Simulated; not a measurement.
# Be: a trial structure relaxed

The task: take a trial cell of Be to zero force and stress.

Method: DFT PBE, scalar-relativistic, plane waves, PAW.

## 1. Starting point

It takes space group P4/nmm (No. 129, tetragonal). The conventional cell has a = 2.474 Å, b = 2.474 Å, c = 3.083 Å, α = 90.00°, β = 90.00°, γ = 90.00°. Be (site symmetry 4mm) is surrounded by 4 Be at 1.80 Å.

Coordinates:

```
Be
1.0
     2.47436    0.00000    0.00000
     0.00000    2.47436    0.00000
     0.00000    0.00000    3.08275
Be
2
Direct
  0.50000 0.00000 0.93016
  0.00000 0.50000 0.06984
```

A structure generator made this guess: random cell by space group and Wyckoff sites (P4/nmm, No. 129). The dimensions are guesses.

## 2. A first look at the guess

input.yaml

```yaml
crystal:
  lattice:
    - [2.474361, 0.0, 0.0]
    - [0.0, 2.474361, 0.0]
    - [0.0, 0.0, 3.0827497]
  atoms:
    - { symbol: Be, position: [0.5, 0.0, 0.93015606] }
    - { symbol: Be, position: [0.0, 0.5, 0.06984394] }
basis:
  ecutwfc: 420
kpoints:
  mp_grid: { grid: [8, 8, 6] }
hamiltonian:
  xc: pbe
scf:
  occupations: { method: gaussian, width: 0.1 }
  lower_state_search: "off"
output:
  forces: true
  stress: true
  eigenvalues: true
```

Launch:

```sh
$ dft run input.yaml --threads 1 --pin off --max-ram 2048MiB --backend cpu --events-out ev --progress --plain --runs-dir out
```

Standard output:

```text
[... 29 lines left out ...]
SCF 1 converged in 6 iterations: F = -183.190362 eV  dr2 = 1.93e-13
SCF converged after 6 iterations
Free energy (F): -183.190362 eV
Harris-Foulkes:  -183.190362 eV  (|F-HF|=8.53e-14)
Internal energy: -183.184132 eV  (E = F + TS)
E sigma→0 (E₀):  -183.187247 eV
Entropy (-TS):   -0.006230 eV (-3.115 meV/atom)
Fermi energy:    5.519536 eV
--- Per-component energies (eV) ---
  E_band       = 5.592871
  E_kinetic    = 43.702249
  E_local      = -14.040432  (includes V_loc(G=0)·N_el)
  E_nonlocal   = 11.698655
  E_hartree    = 4.582399
  E_xc         = -39.511175
  E_vxc        = -41.444839  (∫ρ·V_xc dr)
  E_paw        = -119.831211  (= ΣΔE_a)
  E_vpaw       = -3.487559  (= ΣTr[D̂ρ^β])
  E_aug_tail   = -0.000002  (compensation charges beyond the density's cutoff)
  E_ewald      = -69.784616
  E_smearing   = -0.006230  (= −TS)
  E_closure    = 0.000000  (closes the sum)
  Σ components = -183.190362   (vs F -183.190362, Δ=0.00e0)
--- Forces (eV/Å), atoms counted from 1 ---
  atom   1  Be    -0.00000000     0.00000000    -2.67461502
  atom   2  Be    -0.00000000     0.00000000     2.67461502
  max |Σ_I F_I| component: 5.20e-18 eV/Å
--- Stress (GPa, compression-positive) ---
       42.098433       0.000000       0.000000
        0.000000      42.098433       0.000000
        0.000000       0.000000       4.384193
  P = ⅓ Tr σ = 29.5270 GPa (295.270 kbar)
--- Band table (eV; the first three rows and the last of 60) ---
  k-point 0: bands = ["-3.8513", "7.1561", "11.0808", "11.0808", "11.2624", "17.9723"]
  k-point 1: bands = ["-3.5155", "4.8086", "11.2368", "11.2368", "14.1866", "18.2712"]
  k-point 2: bands = ["-2.5252", "1.8463", "11.5779", "11.5779", "18.1800", "19.0108"]
  k-point 59: bands = ["3.0110", "3.0110", "9.9537", "9.9537", "13.0714", "13.0714"]
```

Wall time 0.52 s (1 thread of Arm Neoverse V2, shared host); peak memory 0.24 GiB.

From the probe: pressure 29.5 GPa, largest force 2.67 eV/Å, gap on this mesh none (metal). A guess like this is first relaxed loosely on the coarse mesh.

## 3. A loose first relaxation

Edit input.yaml of step 2 so:

```diff
@@ -21 +21,6 @@
   eigenvalues: true
+relax:
+  adjacent_minimum: "off"
+  f_tol: 0.04
+  max_steps: 70
+  cell: { stress_tol: 0.4 }
```

Launch:

```sh
$ dft run input.yaml --threads 1 --pin off --max-ram 2048MiB --backend cpu --events-out ev --progress --plain --runs-dir out
```

Standard output:

```text
Warning: RAYON_NUM_THREADS=1 ignored (pool sized by the plan → 1); use --threads N
Engine: dft, aarch64-unknown-linux-gnu
Pseudopotentials: kind: paw
Pseudopotential: Be, paw, valence charge 2, recommended cutoff 420 eV (normal), Be.paw
Functional definition: PBE
  parameter kappa = 0.804
  parameter beta = 0.06672455060314922
  exchange = pbe_x(kappa = kappa, mu = beta*pi^2/3)
  correlation = pbe_c(beta = beta)
Crystal: 2 atoms, lattice volume = 18.874 Å³
Basis set: ecut = 420 eV, 363 PW (Γ), exchange–correlation on 36×36×48 points (8 copies of the dense FFT grid, shifted against one another)
Bands: 6, of which v1, the nominal top of the filled ones, is band 2 counted from 1 (1 counted from 0)
Symmetry: 16 space group operations
Space group: P4/nmm (ITA 129), of the structure as read, at distance tolerance 2.7e-5 Å
k-points: 60 of 384
Non-local potential: Be, projectors of the file, l = 0: 2, l = 1: 2, l = 2: 1
PAW form: soft (Blöchl's): semilocal exchange-correlation on the pseudo side does not see the compensation charge
PAW one-centre angular grid: Be, 110 points (default); XC on 64 Gauss nodes
Initial density: superposition of atomic densities (neutral atoms: chi_scale 0, normalization atom), corrected by the library's trained network
Initial wavefunctions: pseudopotential atomic-orbital guess
Functional: x = pbe(κ = 0.804, μ = 0.2195149727645171), c = pbe(β = 0.06672455060314922)
SCF iter   1: F=—  HF=-183.194121 eV  |F-HF|=—  |Δ(HF+E_count)|=         —  Δρ=6.91e-3  dr2=1.31e-2  ethr=1.77e-3  ⟨swp⟩=5.1  Hψ=3356  notcnv=0
preconditioner: auto → none  [metal: Δε(μ)=0.073 eV  Ē_g=11.390 eV  σ=0.100 eV  W_gap=0.38  n_scr=2 (ndim 8)  ℏωp=17.1 eV  f_vac=0.000  D(μ)=1.15/eV (n_scr^D=14)  sad-step TF]
SCF iter   2: F=—  HF=-183.191744 eV  |F-HF|=—  |Δ(HF+E_count)|=   2.38e-3  Δρ=3.99e-3  dr2=4.58e-3  ethr=3.28e-4  ⟨swp⟩=1.0  Hψ=840  notcnv=0
SCF iter   3: F=—  HF=-183.190378 eV  |F-HF|=—  |Δ(HF+E_count)|=   1.37e-3  Δρ=1.90e-4  dr2=4.42e-6  ethr=1.14e-4  ⟨swp⟩=1.8  Hψ=450  notcnv=0
SCF iter   4: F=—  HF=-183.190362 eV  |F-HF|=—  |Δ(HF+E_count)|=   1.66e-5  Δρ=2.15e-5  dr2=8.17e-8  ethr=1.10e-7  ⟨swp⟩=2.1  Hψ=479  notcnv=0
iter 5 did not close the SCF: its close was put off for the readings that it lacked (scf_convergence_deferred on its scf_iter line)
SCF iter   5: F=-183.190362 eV  HF=-183.190362 eV  |F-HF|=2.31e-10  |Δ(HF+E_count)|=   7.16e-9  Δρ=1.26e-6  dr2=1.69e-10  ethr=2.04e-9  ⟨swp⟩=1.8  Hψ=434  notcnv=0
SCF iter   6: F=-183.190362 eV  HF=-183.190362 eV  |F-HF|=2.84e-14  |Δ(HF+E_count)|=  2.43e-10  Δρ=4.00e-8  dr2=1.98e-13  ethr=4.22e-12  ⟨swp⟩=1.2  Hψ=1080  notcnv=0
SCF 1 converged in 6 iterations: F = -183.190362 eV  dr2 = 1.98e-13
relax step   1: F+E_penalty+E_count = -183.19036162 eV  Δ(F+E_penalty+E_count) = +0.000e0 eV  max|allowed force component| = 2.675e0 eV/Å  Δτ_max = 0.0000 Å  P = +29.527 GPa  Ω = 18.874 Å³  (6 SCF iters, dr2 threshold 1.00e-7 eV, accepted)
Crystal: 2 atoms, lattice volume = 18.755 Å³
Basis set: ecut = 420 eV, 377 PW (Γ), exchange–correlation on 36×36×48 points (8 copies of the dense FFT grid, shifted against one another)
Initial density: handed on by an earlier stage of this run
Initial wavefunctions: those handed on with the density
iter 1 solved again at ethr=4.87e-4 eV; its pass at ethr=3.10e-3 eV (dr2=1.95e-2 eV) is discarded
SCF iter   1: F=—  HF=-183.880073 eV  |F-HF|=—  |Δ(HF+E_count)|=         —  Δρ=1.04e-2  dr2=1.93e-2  ethr=4.87e-4  ⟨swp⟩=1.0  Hψ=4040  notcnv=0
preconditioner: auto → none  [insulator: Δε(μ)=0.189 eV  Ē_g=11.224 eV  σ=0.100 eV  W_gap=0.79  n_scr=0 (ndim 8)  ℏωp=17.1 eV  f_vac=0.000  D(μ)=0.31/eV (n_scr^D=0)  ε∞_Penn≈3.3]
SCF iter   2: F=—  HF=-183.875935 eV  |F-HF|=—  |Δ(HF+E_count)|=   4.14e-3  Δρ=4.31e-3  dr2=2.20e-3  ethr=4.83e-4  ⟨swp⟩=1.4  Hψ=389  notcnv=0
SCF iter   3: F=—  HF=-183.876091 eV  |F-HF|=—  |Δ(HF+E_count)|=   1.55e-4  Δρ=8.30e-4  dr2=6.20e-5  ethr=5.51e-5  ⟨swp⟩=1.6  Hψ=415  notcnv=0
SCF iter   4: F=—  HF=-183.876128 eV  |F-HF|=—  |Δ(HF+E_count)|=   3.73e-5  Δρ=2.91e-5  dr2=1.50e-7  ethr=5.00e-9  ⟨swp⟩=4.1  Hψ=2237  notcnv=0
SCF iter   5: F=-183.876128 eV  HF=-183.876128 eV  |F-HF|=3.58e-10  |Δ(HF+E_count)|=   2.87e-8  Δρ=2.42e-6  dr2=6.10e-10  ethr=3.76e-9  ⟨swp⟩=1.9  Hψ=1132  notcnv=0
SCF 2 converged in 5 iterations: F = -183.876128 eV  dr2 = 6.10e-10
relax step   2: F+E_penalty+E_count = -183.87612798 eV  Δ(F+E_penalty+E_count) = -6.858e-1 eV  max|allowed force component| = 2.472e0 eV/Å  Δτ_max = 0.1025 Å  P = +14.640 GPa  Ω = 18.755 Å³  energy of the carried Pulay correction = +2.206e-5 eV  (5 SCF iters, dr2 threshold 2.00e-7 eV, accepted)
Crystal: 2 atoms, lattice volume = 18.314 Å³
Basis set: ecut = 420 eV, 365 PW (Γ), exchange–correlation on 36×36×48 points (8 copies of the dense FFT grid, shifted against one another)
SCF iter   1: F=—  HF=-184.716878 eV  |F-HF|=—  |Δ(HF+E_count)|=         —  Δρ=2.46e-2  dr2=1.53e-1  ethr=3.10e-3  ⟨swp⟩=4.9  Hψ=3246  notcnv=0
preconditioner: auto → none  [metal: Δε(μ)=0.056 eV  Ē_g=11.299 eV  σ=0.100 eV  W_gap=0.31  n_scr=0 (ndim 8)  ℏωp=17.4 eV  f_vac=0.000  D(μ)=1.08/eV (n_scr^D=6)]
SCF iter   2: F=—  HF=-184.668008 eV  |F-HF|=—  |Δ(HF+E_count)|=   4.89e-2  Δρ=7.58e-3  dr2=9.99e-3  ethr=3.10e-3  ⟨swp⟩=1.2  Hψ=855  notcnv=0  defer=3
SCF iter   3: F=—  HF=-184.666119 eV  |F-HF|=—  |Δ(HF+E_count)|=   1.89e-3  Δρ=1.59e-3  dr2=2.25e-4  ethr=2.50e-4  ⟨swp⟩=1.5  Hψ=399  notcnv=0  defer=3
SCF iter   4: F=—  HF=-184.666222 eV  |F-HF|=—  |Δ(HF+E_count)|=   1.02e-4  Δρ=7.03e-5  dr2=1.16e-6  ethr=5.62e-6  ⟨swp⟩=1.9  Hψ=448  notcnv=0  defer=3
SCF iter   5: F=—  HF=-184.666215 eV  |F-HF|=—  |Δ(HF+E_count)|=   6.91e-6  Δρ=5.79e-6  dr2=3.39e-9  ethr=5.00e-9  ⟨swp⟩=5.2  Hψ=1873  notcnv=0
SCF iter   6: F=-184.666215 eV  HF=-184.666215 eV  |F-HF|=6.82e-13  |Δ(HF+E_count)|=   1.91e-9  Δρ=1.85e-7  dr2=4.04e-12  ethr=8.49e-11  ⟨swp⟩=1.0  Hψ=1020  notcnv=0
SCF 3 converged in 6 iterations: F = -184.666215 eV  dr2 = 4.04e-12
relax step   3: F+E_penalty+E_count = -184.66621473 eV  Δ(F+E_penalty+E_count) = -7.901e-1 eV  max|allowed force component| = 1.837e0 eV/Å  Δτ_max = 0.1758 Å  P = -2.337 GPa  Ω = 18.314 Å³  energy of the carried Pulay correction = +1.048e-4 eV  (6 SCF iters, dr2 threshold 2.00e-7 eV, accepted)
Crystal: 2 atoms, lattice volume = 17.050 Å³
Basis set: ecut = 420 eV, 337 PW (Γ), exchange–correlation on 36×36×48 points (8 copies of the dense FFT grid, shifted against one another)
SCF iter   1: F=—  HF=-185.288209 eV  |F-HF|=—  |Δ(HF+E_count)|=         —  Δρ=2.75e-2  dr2=1.88e-1  ethr=3.10e-3  ⟨swp⟩=4.7  Hψ=3203  notcnv=0
preconditioner: auto → none  [metal: Δε(μ)=0.048 eV  Ē_g=12.027 eV  σ=0.100 eV  W_gap=0.27  n_scr=0 (ndim 8)  ℏωp=18.0 eV  f_vac=0.000  D(μ)=0.82/eV (n_scr^D=6)]
SCF iter   2: F=—  HF=-185.223024 eV  |F-HF|=—  |Δ(HF+E_count)|=   6.52e-2  Δρ=8.13e-3  dr2=1.37e-2  ethr=3.10e-3  ⟨swp⟩=1.1  Hψ=849  notcnv=0  defer=3
SCF iter   3: F=—  HF=-185.218850 eV  |F-HF|=—  |Δ(HF+E_count)|=   4.17e-3  Δρ=1.18e-3  dr2=1.05e-4  ethr=3.43e-4  ⟨swp⟩=1.3  Hψ=393  notcnv=0  defer=3
SCF iter   4: F=—  HF=-185.218859 eV  |F-HF|=—  |Δ(HF+E_count)|=   9.13e-6  Δρ=2.99e-5  dr2=1.13e-7  ethr=5.00e-9  ⟨swp⟩=4.5  Hψ=2199  notcnv=0
SCF iter   5: F=-185.218859 eV  HF=-185.218859 eV  |F-HF|=6.72e-10  |Δ(HF+E_count)|=   7.22e-9  Δρ=3.43e-6  dr2=8.04e-10  ethr=2.83e-9  ⟨swp⟩=2.0  Hψ=1036  notcnv=0
SCF 4 converged in 5 iterations: F = -185.218859 eV  dr2 = 8.04e-10
relax step   4: F+E_penalty+E_count = -185.21885913 eV  Δ(F+E_penalty+E_count) = -5.526e-1 eV  max|allowed force component| = 7.718e-1 eV/Å  Δτ_max = 0.1950 Å  P = -7.843 GPa  Ω = 17.050 Å³  energy of the carried Pulay correction = +3.533e-4 eV  (5 SCF iters, dr2 threshold 2.00e-7 eV, accepted)
Crystal: 2 atoms, lattice volume = 15.358 Å³
Basis set: ecut = 420 eV, 281 PW (Γ), exchange–correlation on 36×36×48 points (8 copies of the dense FFT grid, shifted against one another)
iter 1 solved again at ethr=1.38e-3 eV; its pass at ethr=3.10e-3 eV (dr2=5.52e-2 eV) is discarded
SCF iter   1: F=—  HF=-185.342746 eV  |F-HF|=—  |Δ(HF+E_count)|=         —  Δρ=1.55e-2  dr2=5.64e-2  ethr=1.38e-3  ⟨swp⟩=1.0  Hψ=3888  notcnv=0
preconditioner: auto → none  [insulator: Δε(μ)=0.716 eV  Ē_g=13.041 eV  σ=0.100 eV  W_gap=0.81  n_scr=0 (ndim 8)  ℏωp=19.0 eV  f_vac=0.000  D(μ)=0.32/eV (n_scr^D=0)  ε∞_Penn≈3.1]
SCF iter   2: F=—  HF=-185.321260 eV  |F-HF|=—  |Δ(HF+E_count)|=   2.15e-2  Δρ=4.10e-3  dr2=3.46e-3  ethr=1.38e-3  ⟨swp⟩=2.0  Hψ=492  notcnv=0
SCF iter   3: F=—  HF=-185.319869 eV  |F-HF|=—  |Δ(HF+E_count)|=   1.39e-3  Δρ=4.85e-4  dr2=8.63e-6  ethr=8.65e-5  ⟨swp⟩=1.4  Hψ=398  notcnv=0
SCF iter   4: F=—  HF=-185.319769 eV  |F-HF|=—  |Δ(HF+E_count)|=   9.99e-5  Δρ=1.69e-5  dr2=2.44e-8  ethr=5.00e-9  ⟨swp⟩=6.0  Hψ=2105  notcnv=0
SCF iter   5: F=-185.319769 eV  HF=-185.319769 eV  |F-HF|=1.91e-10  |Δ(HF+E_count)|=   7.08e-9  Δρ=2.05e-6  dr2=2.22e-10  ethr=6.09e-10  ⟨swp⟩=1.6  Hψ=1022  notcnv=0
SCF 5 converged in 5 iterations: F = -185.319769 eV  dr2 = 2.22e-10
relax step   5: F+E_penalty+E_count = -185.31976910 eV  Δ(F+E_penalty+E_count) = -1.009e-1 eV  max|allowed force component| = 1.624e-1 eV/Å  Δτ_max = 0.0944 Å  P = +2.546 GPa  Ω = 15.358 Å³  energy of the carried Pulay correction = +7.150e-4 eV  (5 SCF iters, dr2 threshold 2.00e-7 eV, accepted)
Crystal: 2 atoms, lattice volume = 15.657 Å³
Basis set: ecut = 420 eV, 297 PW (Γ), exchange–correlation on 36×36×48 points (8 copies of the dense FFT grid, shifted against one another)
iter 1 solved again at ethr=3.22e-5 eV; its pass at ethr=3.10e-3 eV (dr2=1.29e-3 eV) is discarded
SCF iter   1: F=—  HF=-185.324482 eV  |F-HF|=—  |Δ(HF+E_count)|=         —  Δρ=2.37e-3  dr2=1.33e-3  ethr=3.22e-5  ⟨swp⟩=1.0  Hψ=3469  notcnv=0
preconditioner: auto → none  [insulator: Δε(μ)=0.625 eV  Ē_g=12.860 eV  σ=0.100 eV  W_gap=0.81  n_scr=0 (ndim 8)  ℏωp=18.8 eV  f_vac=0.000  D(μ)=0.32/eV (n_scr^D=0)  ε∞_Penn≈3.1]
SCF iter   2: F=—  HF=-185.323975 eV  |F-HF|=—  |Δ(HF+E_count)|=   5.07e-4  Δρ=6.45e-4  dr2=8.66e-5  ethr=3.22e-5  ⟨swp⟩=1.1  Hψ=371  notcnv=0
SCF iter   3: F=—  HF=-185.323835 eV  |F-HF|=—  |Δ(HF+E_count)|=   1.40e-4  Δρ=7.81e-5  dr2=2.45e-7  ethr=2.16e-6  ⟨swp⟩=1.4  Hψ=403  notcnv=0
SCF iter   4: F=-185.323835 eV  HF=-185.323835 eV  |F-HF|=1.92e-10  |Δ(HF+E_count)|=   3.22e-7  Δρ=2.42e-6  dr2=4.36e-10  ethr=5.00e-9  ⟨swp⟩=4.9  Hψ=1857  notcnv=0
SCF 6 converged in 4 iterations: F = -185.323835 eV  dr2 = 4.36e-10
relax step   6: F+E_penalty+E_count = -185.32383489 eV  Δ(F+E_penalty+E_count) = -4.066e-3 eV  max|allowed force component| = 2.053e-3 eV/Å  Δτ_max = 0.0122 Å  P = +0.023 GPa  Ω = 15.657 Å³  energy of the carried Pulay correction = +6.485e-4 eV  (4 SCF iters, dr2 threshold 2.00e-7 eV, accepted)
Basis set: ecut = 420 eV, 297 PW (Γ), exchange–correlation on 36×36×36 points (8 copies of the dense FFT grid, shifted against one another)
Initial wavefunctions: pseudopotential atomic-orbital guess (no wavefunctions were taken with the density)
iter 1 solved again at ethr=3.33e-9 eV; its pass at ethr=3.10e-3 eV (dr2=1.33e-7 eV) is discarded
SCF iter   1: F=—  HF=-185.323656 eV  |F-HF|=—  |Δ(HF+E_count)|=         —  Δρ=9.46e-5  dr2=1.31e-7  ethr=3.33e-9  ⟨swp⟩=3.2  Hψ=4194  notcnv=0
preconditioner: auto → none  [insulator: Δε(μ)=0.625 eV  Ē_g=12.859 eV  σ=0.100 eV  W_gap=0.81  n_scr=0 (ndim 8)  ℏωp=18.8 eV  f_vac=0.000  D(μ)=0.32/eV (n_scr^D=0)  ε∞_Penn≈3.1]
SCF iter   2: F=—  HF=-185.323495 eV  |F-HF|=—  |Δ(HF+E_count)|=   1.61e-4  Δρ=4.75e-5  dr2=3.24e-8  ethr=3.29e-9  ⟨swp⟩=2.0  Hψ=473  notcnv=0
SCF iter   3: F=-185.323495 eV  HF=-185.323495 eV  |F-HF|=1.26e-10  |Δ(HF+E_count)|=   2.67e-7  Δρ=1.24e-6  dr2=6.96e-11  ethr=3.20e-11  ⟨swp⟩=2.5  Hψ=1182  notcnv=0
SCF 7 converged in 3 iterations: F = -185.323495 eV  dr2 = 6.96e-11
relax step   7: F+E_penalty+E_count = -185.32349495 eV  Δ(F+E_penalty+E_count) = +3.399e-4 eV  max|allowed force component| = 2.042e-3 eV/Å  Δτ_max = 0.0000 Å  P = -0.008 GPa  Ω = 15.657 Å³  stress off target by 7.26e-2 GPa  SCF on the basis re-selected at this cell (its energy is not comparable with the rows above)  (3 SCF iters)
basis re-selected at this cell: Δ(F+E_penalty+E_count) = +3.399e-4 eV, ΔP = -0.031 GPa vs the last step (what re-selecting the basis moved, of the pressure what is left beyond the Pulay correction that the steps carried, after the strain that the cell walked since its last selection, with what the two solves' SCF thresholds leave and, on support functions, any second-order correction that the steps lacked; it is no measure of the basis error at this ecutwfc). The dense FFT grid was sized anew with the basis: this SCF ran on 18×18×18 points, the steps before it on 18×18×24, so part of this shift can come from that change (see relax.cell in the input reference). This SCF's stress stands 7.26e-2 GPa from its target on what of the cell is left free (relax.cell.stress_tol is 4.00e-1 GPa) and its largest allowed force component is 2.04e-3 eV/Å (relax.f_tol is 4.00e-2 eV/Å): within both
SCF converged after 3 iterations
Free energy (F): -185.323495 eV
Harris-Foulkes:  -185.323495 eV  (|F-HF|=1.26e-10)
Internal energy: -185.321903 eV  (E = F + TS)
E sigma→0 (E₀):  -185.322699 eV
Entropy (-TS):   -0.001592 eV (-0.796 meV/atom)
Fermi energy:    8.950754 eV
--- Per-component energies (eV) ---
  E_band       = 12.719629
  E_kinetic    = 42.574908
  E_local      = 5.999494  (includes V_loc(G=0)·N_el)
  E_nonlocal   = 8.621664
  E_hartree    = 0.040306
  E_xc         = -39.665041
  E_vxc        = -41.741579  (∫ρ·V_xc dr)
  E_paw        = -119.110956  (= ΣΔE_a)
  E_vpaw       = -2.815474  (= ΣTr[D̂ρ^β])
  E_aug_tail   = -0.000001  (compensation charges beyond the density's cutoff)
  E_ewald      = -83.782277
  E_smearing   = -0.001592  (= −TS)
  E_closure    = -0.000000  (closes the sum)
  Σ components = -185.323495   (vs F -185.323495, Δ=0.00e0)
--- Forces (eV/Å), atoms counted from 1 ---
  atom   1  Be     0.00000000     0.00000000     0.00204200
  atom   2  Be    -0.00000000     0.00000000    -0.00204200
  max |Σ_I F_I| component: 0.00e0 eV/Å
--- Stress (GPa, compression-positive) ---
       -0.047754       0.000000       0.000000
        0.000000      -0.047754       0.000000
        0.000000       0.000000       0.072640
  P = ⅓ Tr σ = -0.0076 GPa (-0.076 kbar)
--- Band table (eV; the first three rows and the last of 60) ---
  k-point 0: bands = ["-3.1855", "11.0192", "14.1784", "14.1784", "17.6429", "19.9669"]
  k-point 1: bands = ["-2.7467", "7.9868", "14.7333", "14.7333", "20.5630", "21.7955"]
  k-point 2: bands = ["-1.4190", "4.0019", "16.3825", "16.3825", "22.3510", "22.6290"]
  k-point 59: bands = ["9.5263", "9.5263", "9.5295", "9.5295", "10.1266", "10.1266"]
--- Relaxed structure (6 steps of the walk, 6 accepted, 1 SCFs on fresh bases) ---
  F+E_penalty+E_count = -185.32349495 eV   max|allowed force component| = 2.042e-3 eV/Å   (the final SCF, on the basis selected at the relaxed cell)
  cell:  # Å, volume = 15.6571 Å³
    - [2.4339069610640887, 1.6108604827596762e-33, 0.0]
    - [1.6108604827596762e-33, 2.4339069610640887, 0.0]
    - [0.0, 0.0, 2.643031688987867]
  atoms:
    - { symbol: Be, position: [0.5, 0.0, 0.7499471934040502] }
    - { symbol: Be, position: [0.0, 0.5, 0.25005280659594975] }
```

It took 3.9 s on 1 thread of Arm Neoverse V2, shared host; peak memory 0.26 GiB.

Relaxation path:

```
step  energy from step 1 (eV/cell)  largest force component (eV/Å)  pressure (GPa)  volume (Å³)
   1                        0.0000                          2.6746           29.53        18.87
   2                       -0.6858                          2.4724           14.64        18.75
   3                       -1.4759                          1.8366           -2.34        18.31
   4                       -2.0285                          0.7718           -7.84        17.05
   5                       -2.1294                          0.1624            2.55        15.36
   6                       -2.1335                          0.0021            0.02        15.66
   7                       -2.1331                          0.0020           -0.01        15.66
```

Step 1 is the start. Step 7 repeats the geometry before it on a plane-wave basis chosen anew for that cell, so its energy need not be comparable with the rows above.

|  | before | after | change |
| --- | --- | --- | --- |
| a (Å) | 2.474 | 2.434 | -1.6 % |
| b (Å) | 2.474 | 2.434 | -1.6 % |
| c (Å) | 3.083 | 2.643 | -14.3 % |
| volume (Å³/atom) | 9.44 | 7.83 | -17.0 % |
| shortest distance (Å) | 1.802 | 2.170 | +20.4 % |
| space group (0.01 Å) | P4/nmm | I4/mmm | changed |

[end of part 1 of 2]
